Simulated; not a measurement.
# Cl: one candidate of a structure search, part 2 of 4

Where does this trial cell of Cl go when cell and atoms are let free, and does the end survive a random kick?

DFT PBE, scalar-relativistic, plane waves, PAW. Earlier steps stand in the parts before.

## Step 4: Full relaxation

The end of the coarse run is made exact in the group found at a tolerance of 0.06 Å and reduced to its primitive cell.

Contents of input.yaml:

```yaml
crystal:
  lattice:
    - [2.3135796126, 0.0, 0.0]
    - [0.0, 3.2916299443, 0.0]
    - [0.0, 0.0, 5.9479027071]
  atoms:
    - { symbol: Cl, position: [0.0, 0.0, 0.0] }
basis:
  ecutwfc: 420
kpoints:
  mp_grid: { grid: [24, 16, 10] }
hamiltonian:
  xc: pbe
scf:
  occupations: { method: gaussian, width: 0.1 }
output:
  forces: true
  stress: true
  eigenvalues: true
relax:
  adjacent_minimum: "off"
  f_tol: 0.01
  max_steps: 80
  cell: { stress_tol: 0.05 }
```

On the command line:

```sh
dft run input.yaml --threads 1 --pin off --max-ram 2560MiB --backend cpu --events-out ev --progress --plain --runs-dir out
```

What it wrote:

```text
Warning: RAYON_NUM_THREADS=1 ignored (pool sized by the plan → 1); use --threads N
Engine: dft, x86_64-unknown-linux-gnu
Pseudopotentials: kind: paw
Pseudopotential: Cl, paw, valence charge 7, recommended cutoff 420 eV (normal), Cl.paw
Functional definition: PBE
  parameter kappa = 0.804
  parameter beta = 0.06672455060314922
  exchange = pbe_x(kappa = kappa, mu = beta*pi^2/3)
  correlation = pbe_c(beta = beta)
Crystal: 1 atoms, lattice volume = 45.296 Å³
Basis set: ecut = 420 eV, 895 PW (Γ), exchange–correlation on 32×48×80 points (8 copies of the dense FFT grid, shifted against one another)
Bands: 8, of which v1, the nominal top of the filled ones, is band 4 counted from 1 (3 counted from 0)
Symmetry: 8 space group operations
Space group: Pmmm (ITA 47), of the structure as read, at distance tolerance 3.6e-5 Å
k-points: 702 of 3840
Non-local potential: Cl, projectors of the file, l = 0: 2, l = 1: 2, l = 2: 2
PAW form: soft (Blöchl's): semilocal exchange-correlation on the pseudo side does not see the compensation charge
PAW one-centre angular grid: Cl, 110 points (default); XC on 64 Gauss nodes
Initial density: superposition of atomic densities (neutral atoms: chi_scale 0, normalization atom), corrected by the library's trained network
Initial wavefunctions: pseudopotential atomic-orbital guess
Functional: x = pbe(κ = 0.804, μ = 0.2195149727645171), c = pbe(β = 0.06672455060314922)
SCF iter   1: F=—  HF=-1079.301637 eV  |F-HF|=—  |Δ(HF+E_count)|=         —  Δρ=8.23e-3  dr2=1.71e-2  ethr=1.77e-3  ⟨swp⟩=5.9  Hψ=46881  notcnv=0
preconditioner: auto → LDOS  [metal: Δε(μ)=0.014 eV  Ē_g=15.705 eV  σ=0.100 eV  W_gap=0.08  n_scr=4 (ndim 8)  ℏωp=14.6 eV  f_vac=0.421  D(μ)=0.91/eV (n_scr^D=2)  β→1.0]
SCF iter   2: F=—  HF=-1079.296572 eV  |F-HF|=—  |Δ(HF+E_count)|=   5.06e-3  Δρ=3.57e-3  dr2=3.53e-3  ethr=2.45e-4  ⟨swp⟩=2.9  Hψ=15932  notcnv=0  defer=254
SCF iter   3: F=—  HF=-1079.295380 eV  |F-HF|=—  |Δ(HF+E_count)|=   1.19e-3  Δρ=2.44e-4  dr2=1.48e-5  ethr=5.05e-5  ⟨swp⟩=2.6  Hψ=8720  notcnv=0  defer=254
SCF iter   4: F=—  HF=-1079.295378 eV  |F-HF|=—  |Δ(HF+E_count)|=   2.60e-6  Δρ=3.31e-5  dr2=2.14e-7  ethr=2.11e-7  ⟨swp⟩=2.4  Hψ=7704  notcnv=0  defer=254
iter 5 did not close the SCF: its close was put off for the readings that it lacked (scf_convergence_deferred on its scf_iter line)
SCF iter   5: F=-1079.295378 eV  HF=-1079.295378 eV  |F-HF|=2.56e-8  |Δ(HF+E_count)|=   1.81e-7  Δρ=1.28e-5  dr2=4.62e-8  ethr=3.05e-9  ⟨swp⟩=2.2  Hψ=7670  notcnv=0  defer=254
iter 6 did not close the SCF: its close was put off until two iterations running show no level that it waits for move by more than its bar (scf_convergence_deferred on its scf_iter line)
SCF iter   6: F=-1079.295378 eV  HF=-1079.295378 eV  |F-HF|=1.22e-9  |Δ(HF+E_count)|=   1.43e-8  Δρ=3.14e-6  dr2=2.65e-9  ethr=6.60e-10  ⟨swp⟩=4.8  Hψ=23516  notcnv=0
iter 7 did not close the SCF: its close was put off until two iterations running show no level that it waits for move by more than its bar (scf_convergence_deferred on its scf_iter line)
SCF iter   7: F=-1079.295378 eV  HF=-1079.295378 eV  |F-HF|=1.11e-11  |Δ(HF+E_count)|=  6.61e-10  Δρ=2.03e-7  dr2=9.97e-12  ethr=3.79e-11  ⟨swp⟩=2.0  Hψ=16327  notcnv=0
SCF iter   8: F=-1079.295378 eV  HF=-1079.295378 eV  |F-HF|=4.55e-13  |Δ(HF+E_count)|=  1.25e-11  Δρ=3.06e-8  dr2=3.05e-13  ethr=1.00e-12  ⟨swp⟩=1.0  Hψ=13457  notcnv=0
SCF 1 converged in 8 iterations: F = -1079.295378 eV  dr2 = 3.05e-13
relax step   1: F+E_penalty+E_count = -1079.29537792 eV  Δ(F+E_penalty+E_count) = +0.000e0 eV  max|allowed force component| = 0.000e0 eV/Å  Δτ_max = 0.0000 Å  P = +0.318 GPa  Ω = 45.296 Å³  (8 SCF iters, dr2 threshold 1.00e-7 eV, accepted)
Crystal: 1 atoms, lattice volume = 45.743 Å³
Initial density: handed on by an earlier stage of this run
Initial wavefunctions: those handed on with the density
iter 1 solved again at ethr=1.82e-6 eV; its pass at ethr=3.10e-3 eV (dr2=1.28e-4 eV) is discarded
SCF iter   1: F=—  HF=-1079.296382 eV  |F-HF|=—  |Δ(HF+E_count)|=         —  Δρ=3.83e-4  dr2=4.03e-5  ethr=1.82e-6  ⟨swp⟩=3.2  Hψ=53271  notcnv=0
preconditioner: auto → LDOS  [metal: Δε(μ)=0.002 eV  Ē_g=15.654 eV  σ=0.100 eV  W_gap=0.01  n_scr=4 (ndim 8)  ℏωp=14.5 eV  f_vac=0.420  D(μ)=1.09/eV (n_scr^D=4)  β→1.0]
SCF iter   2: F=—  HF=-1079.296370 eV  |F-HF|=—  |Δ(HF+E_count)|=   1.17e-5  Δρ=2.05e-4  dr2=1.10e-5  ethr=5.76e-7  ⟨swp⟩=2.7  Hψ=8032  notcnv=0
SCF iter   3: F=—  HF=-1079.296367 eV  |F-HF|=—  |Δ(HF+E_count)|=   2.98e-6  Δρ=2.02e-5  dr2=1.04e-7  ethr=1.58e-7  ⟨swp⟩=2.0  Hψ=7920  notcnv=0
SCF iter   4: F=-1079.296367 eV  HF=-1079.296367 eV  |F-HF|=4.20e-10  |Δ(HF+E_count)|=   5.23e-8  Δρ=2.13e-6  dr2=2.00e-9  ethr=1.43e-9  ⟨swp⟩=5.2  Hψ=28867  notcnv=0
SCF 2 converged in 4 iterations: F = -1079.296367 eV  dr2 = 2.00e-9
relax step   2: F+E_penalty+E_count = -1079.29636699 eV  Δ(F+E_penalty+E_count) = -9.891e-4 eV  max|allowed force component| = 0.000e0 eV/Å  Δτ_max = 0.0000 Å  P = +0.163 GPa  Ω = 45.743 Å³  energy of the carried Pulay correction = -2.441e-6 eV  (4 SCF iters, dr2 threshold 1.00e-7 eV, accepted)
Crystal: 1 atoms, lattice volume = 46.482 Å³
iter 1 solved again at ethr=1.68e-6 eV; its pass at ethr=3.10e-3 eV (dr2=1.18e-4 eV) is discarded
SCF iter   1: F=—  HF=-1079.297121 eV  |F-HF|=—  |Δ(HF+E_count)|=         —  Δρ=6.50e-4  dr2=1.07e-4  ethr=1.68e-6  ⟨swp⟩=2.4  Hψ=55341  notcnv=0
preconditioner: auto → LDOS  [metal: Δε(μ)=0.002 eV  Ē_g=15.599 eV  σ=0.100 eV  W_gap=0.01  n_scr=4 (ndim 8)  ℏωp=14.4 eV  f_vac=0.419  D(μ)=1.18/eV (n_scr^D=6)  β→1.0]
SCF iter   2: F=—  HF=-1079.297109 eV  |F-HF|=—  |Δ(HF+E_count)|=   1.18e-5  Δρ=3.70e-4  dr2=3.67e-5  ethr=1.54e-6  ⟨swp⟩=2.8  Hψ=8070  notcnv=0
SCF iter   3: F=—  HF=-1079.297093 eV  |F-HF|=—  |Δ(HF+E_count)|=   1.60e-5  Δρ=3.03e-5  dr2=2.33e-7  ethr=5.25e-7  ⟨swp⟩=2.0  Hψ=8013  notcnv=0
SCF iter   4: F=-1079.297093 eV  HF=-1079.297093 eV  |F-HF|=1.09e-9  |Δ(HF+E_count)|=   1.67e-7  Δρ=2.24e-6  dr2=2.21e-9  ethr=1.43e-9  ⟨swp⟩=6.0  Hψ=31465  notcnv=0
SCF 3 converged in 4 iterations: F = -1079.297093 eV  dr2 = 2.21e-9
relax step   3: F+E_penalty+E_count = -1079.29709345 eV  Δ(F+E_penalty+E_count) = -7.265e-4 eV  max|allowed force component| = 0.000e0 eV/Å  Δτ_max = 0.0000 Å  P = -0.019 GPa  Ω = 46.482 Å³  energy of the carried Pulay correction = -6.396e-6 eV  (4 SCF iters, dr2 threshold 1.00e-7 eV, accepted)
Crystal: 1 atoms, lattice volume = 46.647 Å³
Basis set: ecut = 420 eV, 907 PW (Γ), exchange–correlation on 32×48×80 points (8 copies of the dense FFT grid, shifted against one another)
iter 1 solved again at ethr=6.93e-7 eV; its pass at ethr=3.10e-3 eV (dr2=4.85e-5 eV) is discarded
SCF iter   1: F=—  HF=-1079.297171 eV  |F-HF|=—  |Δ(HF+E_count)|=         —  Δρ=1.97e-4  dr2=8.84e-6  ethr=6.93e-7  ⟨swp⟩=3.1  Hψ=52286  notcnv=0
preconditioner: auto → LDOS  [metal: Δε(μ)=0.001 eV  Ē_g=15.591 eV  σ=0.100 eV  W_gap=0.00  n_scr=4 (ndim 8)  ℏωp=14.4 eV  f_vac=0.419  D(μ)=1.23/eV (n_scr^D=10)  β→1.0]
SCF iter   2: F=—  HF=-1079.297163 eV  |F-HF|=—  |Δ(HF+E_count)|=   7.64e-6  Δρ=1.12e-4  dr2=3.29e-6  ethr=1.26e-7  ⟨swp⟩=2.4  Hψ=8067  notcnv=0
SCF iter   3: F=-1079.297162 eV  HF=-1079.297162 eV  |F-HF|=1.05e-8  |Δ(HF+E_count)|=   9.89e-7  Δρ=8.24e-6  dr2=1.45e-8  ethr=3.56e-10  ⟨swp⟩=4.3  Hψ=32707  notcnv=0
SCF 4 converged in 3 iterations: F = -1079.297162 eV  dr2 = 1.45e-8
relax step   4: F+E_penalty+E_count = -1079.29716202 eV  Δ(F+E_penalty+E_count) = -6.857e-5 eV  max|allowed force component| = 0.000e0 eV/Å  Δτ_max = 0.0000 Å  P = -0.028 GPa  Ω = 46.647 Å³  energy of the carried Pulay correction = -7.247e-6 eV  (3 SCF iters, dr2 threshold 2.49e-8 eV, accepted)
Crystal: 1 atoms, lattice volume = 46.712 Å³
iter 1 solved again at ethr=4.04e-7 eV; its pass at ethr=3.10e-3 eV (dr2=2.83e-5 eV) is discarded
SCF iter   1: F=—  HF=-1079.297193 eV  |F-HF|=—  |Δ(HF+E_count)|=         —  Δρ=1.48e-4  dr2=4.82e-6  ethr=4.04e-7  ⟨swp⟩=3.0  Hψ=52175  notcnv=0
preconditioner: auto → LDOS  [metal: Δε(μ)=0.000 eV  Ē_g=15.587 eV  σ=0.100 eV  W_gap=0.00  n_scr=4 (ndim 8)  ℏωp=14.4 eV  f_vac=0.419  D(μ)=1.27/eV (n_scr^D=10)  β→1.0]
SCF iter   2: F=—  HF=-1079.297186 eV  |F-HF|=—  |Δ(HF+E_count)|=   6.55e-6  Δρ=7.64e-5  dr2=1.48e-6  ethr=6.88e-8  ⟨swp⟩=2.2  Hψ=7982  notcnv=0
SCF iter   3: F=-1079.297186 eV  HF=-1079.297186 eV  |F-HF|=4.64e-9  |Δ(HF+E_count)|=   4.33e-7  Δρ=7.65e-6  dr2=1.36e-8  ethr=2.53e-10  ⟨swp⟩=4.1  Hψ=30156  notcnv=0
SCF 5 converged in 3 iterations: F = -1079.297186 eV  dr2 = 1.36e-8
relax step   5: F+E_penalty+E_count = -1079.29718606 eV  Δ(F+E_penalty+E_count) = -2.403e-5 eV  max|allowed force component| = 0.000e0 eV/Å  Δτ_max = 0.0000 Å  P = -0.015 GPa  Ω = 46.712 Å³  energy of the carried Pulay correction = -7.546e-6 eV  (3 SCF iters, dr2 threshold 1.77e-8 eV, accepted)
Initial wavefunctions: pseudopotential atomic-orbital guess (no wavefunctions were taken with the density)
iter 1 solved again at ethr=2.79e-7 eV; its pass at ethr=3.10e-3 eV (dr2=1.95e-5 eV) is discarded
SCF iter   1: F=—  HF=-1079.297205 eV  |F-HF|=—  |Δ(HF+E_count)|=         —  Δρ=1.73e-5  dr2=2.23e-8  ethr=2.79e-7  ⟨swp⟩=3.1  Hψ=63660  notcnv=0
preconditioner: auto → LDOS  [metal: Δε(μ)=0.000 eV  Ē_g=15.588 eV  σ=0.100 eV  W_gap=0.00  n_scr=4 (ndim 8)  ℏωp=14.4 eV  f_vac=0.419  D(μ)=1.27/eV (n_scr^D=10)  β→1.0]
SCF iter   2: F=—  HF=-1079.297202 eV  |F-HF|=—  |Δ(HF+E_count)|=   3.07e-6  Δρ=3.64e-6  dr2=3.10e-9  ethr=3.19e-10  ⟨swp⟩=2.5  Hψ=8534  notcnv=0
SCF iter   3: F=—  HF=-1079.297202 eV  |F-HF|=—  |Δ(HF+E_count)|=   2.26e-9  Δρ=9.74e-7  dr2=3.10e-10  ethr=4.43e-11  ⟨swp⟩=2.7  Hψ=8292  notcnv=0
SCF iter   4: F=-1079.297202 eV  HF=-1079.297202 eV  |F-HF|=3.07e-10  |Δ(HF+E_count)|=   1.13e-9  Δρ=1.49e-7  dr2=7.07e-12  ethr=1.00e-12  ⟨swp⟩=4.6  Hψ=27287  notcnv=0
SCF 6 converged in 4 iterations: F = -1079.297202 eV  dr2 = 7.07e-12
relax step   6: F+E_penalty+E_count = -1079.29720193 eV  Δ(F+E_penalty+E_count) = -1.588e-5 eV  max|allowed force component| = 0.000e0 eV/Å  Δτ_max = 0.0000 Å  P = -0.014 GPa  Ω = 46.712 Å³  stress off target by 2.30e-2 GPa  SCF on the basis re-selected at this cell (its energy is not comparable with the rows above)  (4 SCF iters)
basis re-selected at this cell: Δ(F+E_penalty+E_count) = -1.588e-5 eV, ΔP = +0.001 GPa vs the last step (what re-selecting the basis moved, of the pressure what is left beyond the Pulay correction that the steps carried, after the strain that the cell walked since its last selection, with what the two solves' SCF thresholds leave and, on support functions, any second-order correction that the steps lacked; it is no measure of the basis error at this ecutwfc). This SCF's stress stands 2.30e-2 GPa from its target on what of the cell is left free (relax.cell.stress_tol is 5.00e-2 GPa) and its largest allowed force component is 0.00e0 eV/Å (relax.f_tol is 1.00e-2 eV/Å): within both
SCF converged after 4 iterations
Free energy (F): -1079.297202 eV
Harris-Foulkes:  -1079.297202 eV  (|F-HF|=3.07e-10)
Internal energy: -1079.290872 eV  (E = F + TS)
E sigma→0 (E₀):  -1079.294037 eV
Entropy (-TS):   -0.006330 eV (-6.330 meV/atom)
Fermi energy:    -2.550373 eV
--- Per-component energies (eV) ---
  E_band       = -57.068671
  E_kinetic    = 158.865466
  E_local      = -475.623581  (includes V_loc(G=0)·N_el)
  E_nonlocal   = 28.672789
  E_hartree    = 173.836895
  E_xc         = -105.936862
  E_vxc        = -120.408868  (∫ρ·V_xc dr)
  E_paw        = -658.708979  (= ΣΔE_a)
  E_vpaw       = 3.751679  (= ΣTr[D̂ρ^β])
  E_aug_tail   = 0.000094  (compensation charges beyond the density's cutoff)
  E_ewald      = -200.396694
  E_smearing   = -0.006330  (= −TS)
  E_closure    = 0.000000  (closes the sum)
  Σ components = -1079.297202   (vs F -1079.297202, Δ=0.00e0)
--- Forces (eV/Å), atoms counted from 1 ---
  atom   1  Cl     0.00000000     0.00000000     0.00000000
  max |Σ_I F_I| component: 9.86e-32 eV/Å
--- Stress (GPa, compression-positive) ---
       -0.022998       0.000000       0.000000
        0.000000       0.001235       0.000000
        0.000000       0.000000      -0.020423
  P = ⅓ Tr σ = -0.0141 GPa (-0.141 kbar)
--- Band table (eV; the first three rows and the last of 702) ---
  k-point 0: bands = ["-18.4170", "-5.4847", "-4.3329", "1.9494", "3.0755", "6.2612", "8.7334", "10.8964"]
  k-point 1: bands = ["-18.4170", "-5.4893", "-4.3328", "1.9494", "3.1513", "6.2189", "8.5275", "11.0014"]
  k-point 2: bands = ["-18.4168", "-5.5013", "-4.3326", "1.9494", "3.3737", "6.0693", "8.0990", "11.1796"]
  k-point 701: bands = ["-14.4323", "-8.7061", "-3.4156", "-2.4834", "5.6210", "7.4533", "10.7162", "13.0371"]
--- Relaxed structure (5 steps of the walk, 5 accepted, 1 SCFs on fresh bases) ---
  F+E_penalty+E_count = -1079.29720193 eV   max|allowed force component| = 0.000e0 eV/Å   (the final SCF, on the basis selected at the relaxed cell)
  cell:  # Å, volume = 46.7119 Å³
    - [2.321150784953428, 0.0, 0.0]
    - [0.0, 3.3953366892423427, 0.0]
    - [0.0, 0.0, 5.927093382991773]
  atoms:
    - { symbol: Cl, position: [0.0, 0.0, 0.0] }
```

Run time: 2.8 min. Hardware: 1 thread of Intel Xeon at 2.50GHz (Skylake/Cascade Lake), shared host; peak memory 0.65 GiB.

Step by step:

```csv
step,energy from step 1 (eV/cell),largest force component (eV/Å),pressure (GPa),volume (Å³)
1,0.0000,0.0000,0.32,45.30
2,-0.0010,0.0000,0.16,45.74
3,-0.0017,0.0000,-0.02,46.48
4,-0.0018,0.0000,-0.03,46.65
5,-0.0018,0.0000,-0.02,46.71
6,-0.0018,0.0000,-0.01,46.71
```

Step 1 is the start. Step 6 repeats the geometry before it on a plane-wave basis chosen anew for that cell, so its energy need not be comparable with the rows above.

|  | before | after | change |
| --- | --- | --- | --- |
| a (Å) | 2.314 | 2.321 | +0.3 % |
| b (Å) | 3.292 | 3.395 | +3.2 % |
| c (Å) | 5.948 | 5.927 | -0.3 % |
| volume (Å³/atom) | 45.30 | 46.71 | +3.1 % |
| shortest distance (Å) | 2.314 | 2.321 | +0.3 % |
| space group (0.01 Å) | Pmmm | Pmmm | same |

Forces and stress were held to the start's 8 operations: a distortion of lower symmetry was not tested.

## Step 5: Reference for the kick test

Contents of input.yaml:

```yaml
crystal:
  lattice:
    - [2.321150785, 0.0, 0.0]
    - [0.0, 6.7906733785, 0.0]
    - [0.0, 0.0, 11.854186766]
  atoms:
    - { symbol: Cl, position: [0.0, 0.0, 0.0] }
    - { symbol: Cl, position: [0.0, 0.0, 0.5] }
    - { symbol: Cl, position: [0.0, 0.5, 0.0] }
    - { symbol: Cl, position: [0.0, 0.5, 0.5] }
basis:
  ecutwfc: 420
kpoints:
  mp_grid: { grid: [10, 4, 2] }
hamiltonian:
  xc: pbe
scf:
  occupations: { method: gaussian, width: 0.2 }
  lower_state_search: "off"
output:
  forces: true
  stress: true
  eigenvalues: true
```

On the command line:

```sh
dft run input.yaml --threads 1 --pin off --max-ram 2560MiB --backend cpu --events-out ev --progress --plain --runs-dir out
```

What it wrote, cut to the lines that bear on the results:

```text
[...]
SCF converged after 6 iterations
Free energy (F): -4316.926436 eV
[...]
E sigma→0 (E₀):  -4316.855950 eV
Entropy (-TS):   -0.140970 eV (-35.243 meV/atom)
Fermi energy:    -2.470729 eV
[...]
--- Forces (eV/Å), atoms counted from 1 ---
  atom   1  Cl    -0.00000000     0.00000000     0.00000000
  atom   2  Cl    -0.00000000     0.00000000     0.00000000
  atom   3  Cl     0.00000000    -0.00000000    -0.00000000
[...]
--- Stress (GPa, compression-positive) ---
        0.293445      -0.000000      -0.000000
        0.000000       0.208351      -0.000000
        0.000000      -0.000000      -0.020244
  P = ⅓ Tr σ = 0.1605 GPa (1.605 kbar)
--- Band table (eV; the first three rows and the last of 36) ---
  k-point 0: bands = ["-18.4429", "-18.4422", "-18.1662", "-18.1657", "-6.3683", "-6.3637", "-5.5406", "-5.4932", "-5.1466", "-5.1202", "-4.3336", "-4.3329", "1.9032", "1.9033", "1.9914", "1.9914", "3.0760", "4.6341"]
[...]
```

It took 12 s on 1 thread of Intel Xeon at 2.50GHz (Skylake/Cascade Lake), shared host; peak memory 0.42 GiB.

The cell holds 4 atoms, 4 times the relaxed one.

[end of part 2 of 4]
